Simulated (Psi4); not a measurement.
# GePH5O (SMILES [O]=[GeH2].P): a first try and a second

Aim: the interaction energy of GePH5O at B97-3c/def2-mTZVP (density fitting, counterpoise nocp, fragments set).

The results are computed with Psi4 1.11.

1 further run of the same task is left out (set aside as unsound or not needed). Runs told in other sessions of the task aren't counted.

## 1. The structure to begin with

GePH5O has 8 atoms, charge 0, and is taken as a singlet. SMILES: `[O]=[GeH2].P`. Geometry: a GFN2-xTB relaxation, a rough one for these elements and not checked as a minimum.

Bond lengths: O1–Ge2 1.583 Å, Ge2–H3 1.523 Å, Ge2–H4 1.523 Å, P5–H6 1.384 Å, P5–H7 1.386 Å, P5–H8 1.383 Å. Angles: O1–Ge2–H3 123.7°, O1–Ge2–H4 123.8°, H3–Ge2–H4 111.1°, H6–P5–H7 94.5°, H6–P5–H8 94.0°, H7–P5–H8 94.5°.

## 2. First attempt

calc.inp reads:

```
memory 1600 mb

molecule mol {
  0 1
  O     -1.473110     0.222300     1.851200
  Ge    -1.068200     1.056190     0.567870
  H     -1.851600     1.032890    -0.738170
  H     -0.055770     2.193600     0.580980
  --
  0 1
  P      0.830640    -0.651020    -0.566680
  H      1.759300    -0.956900     0.412880
  H      1.656390    -1.016470    -1.618310
  H      0.202360    -1.880590    -0.489770
  symmetry c1
  no_reorient
  no_com
}

set dft_radial_points 12
set dft_spherical_points 6
set maxiter 60

energy_value, wavefunction = energy("b97-3c", bsse_type='nocp', return_wfn=True)
```

Launch:

```bash
psi4 calc.inp calc.out -n 1
```

calc.out:

```text
Psi4 1.11 release

  //>>>>>>>>>>>>>>>>>>>>>>>>>>>>>>>>>>>//
  //   ManyBody Setup: N-Body Levels 2 //
  //<<<<<<<<<<<<<<<<<<<<<<<<<<<<<<<<<<<//

    Model chemistry "(auto)" (§A):          3
        Number of 1-body computations:      2 (nocp: 2, cp: 0, vmfc_compute: 0)
        Number of 2-body computations:      1 (nocp: 1, cp: 0, vmfc_compute: 0)
```

Wall time 4.5 s (1 thread of AMD EPYC 7B13 (Zen 3), shared host); peak memory 0.24 GiB.

## 3. What went wrong

The run stopped without converging.

The log says `psi4.driver.p4util.exceptions.SCFConvergenceError: Could not converge SCF`. The cause is that the grid is far too coarse. Among its listed settings the sound run differs in this, and the input shows the rest: integration grid 75 radial × 302 angular in place of 12 radial × 6 angular.

## 4. Try two

calc.dat reads:

```
memory 1.6 GB

molecule m {
  0 1
  O     -1.473110     0.222300     1.851200
  Ge    -1.068200     1.056190     0.567870
  H     -1.851600     1.032890    -0.738170
  H     -0.055770     2.193600     0.580980
  --
  0 1
  P      0.830640    -0.651020    -0.566680
  H      1.759300    -0.956900     0.412880
  H      1.656390    -1.016470    -1.618310
  H      0.202360    -1.880590    -0.489770
  symmetry c1
  no_reorient
  no_com
}


energy_value, wavefunction = energy("b97-3c", bsse_type='nocp', return_wfn=True)
print_variables()
```

Launch:

```bash
psi4 calc.dat calc.out -n 1
```

calc.out:

```text
[...]
  Running in c1 symmetry.
[...]
  Nuclear repulsion =  111.109824321239273
[...]
  Multiplicity = 1
[...]
  Nalpha       = 21
  Nbeta        = 21
[...]
    Number of basis functions: 66
[...]
   @DF-RKS iter   1: -2152.39712167131438   -1.47174e+00   4.73794e-02 DIIS/ADIIS
[...]
   @DF-RKS iter  12: -2497.16182222892076   -1.22172e-08   1.44440e-07 DIIS
[...]
    Orbital Energies [Eh]
    ---------------------
    Doubly Occupied:
       1A   -396.908254     2A    -76.321474     3A    -49.248355
       4A    -43.899371     5A    -43.895610     6A    -43.894129
       7A    -18.685805     8A     -6.386554     9A     -6.002211
      10A     -4.608925    11A     -4.608716    12A     -4.604809
      13A     -4.229226    14A     -4.219651    15A     -4.217763
      16A     -1.140331    17A     -1.129851    18A     -1.129436
      19A     -1.128140    20A     -1.124274    21A     -0.806430
      22A     -0.635851    23A     -0.473887    24A     -0.391491
      25A     -0.388955    26A     -0.327509    27A     -0.306430
      28A     -0.283024    29A     -0.234689    30A     -0.206057
[...]
  @DF-RKS Final Energy: -2497.16182222892076
   => Energetics <=
    Nuclear Repulsion Energy =            261.4432968825378225
    One-Electron Energy =               -3996.6323144137913914
    Two-Electron Energy =                1351.5017531640551169
    DFT Exchange-Correlation Energy =    -113.4422906312967569
    Empirical Dispersion Energy =          -0.0322672304253834
    VV10 Nonlocal Energy =                  0.0000000000000000
    Total Energy =                      -2497.1618222289207552
[...]
 Multipole Moments:
 ------------------------------------------------------------------------------------
     Multipole            Electronic (a.u.)      Nuclear  (a.u.)        Total (a.u.)
 ------------------------------------------------------------------------------------
 L = 1.  Multiply by 2.5417464519 to convert [e a0] to [Debye]
 Dipole X            :         61.2008648          -60.0876216            1.1132431
 Dipole Y            :        -47.6683545           47.5903147           -0.0780398
 Dipole Z            :        -44.2421174           42.7623290           -1.4797884
 Magnitude           :                                                    1.8534223
[...]
```

It took 13 s on 1 thread of AMD EPYC 7B13 (Zen 3), shared host; peak memory 0.68 GiB.

## 5. Outcome

Level: B97-3c/def2-mTZVP (density fitting, counterpoise nocp, fragments set).

| quantity | value |
| --- | --- |
| interaction energy | -43.96 kJ/mol |
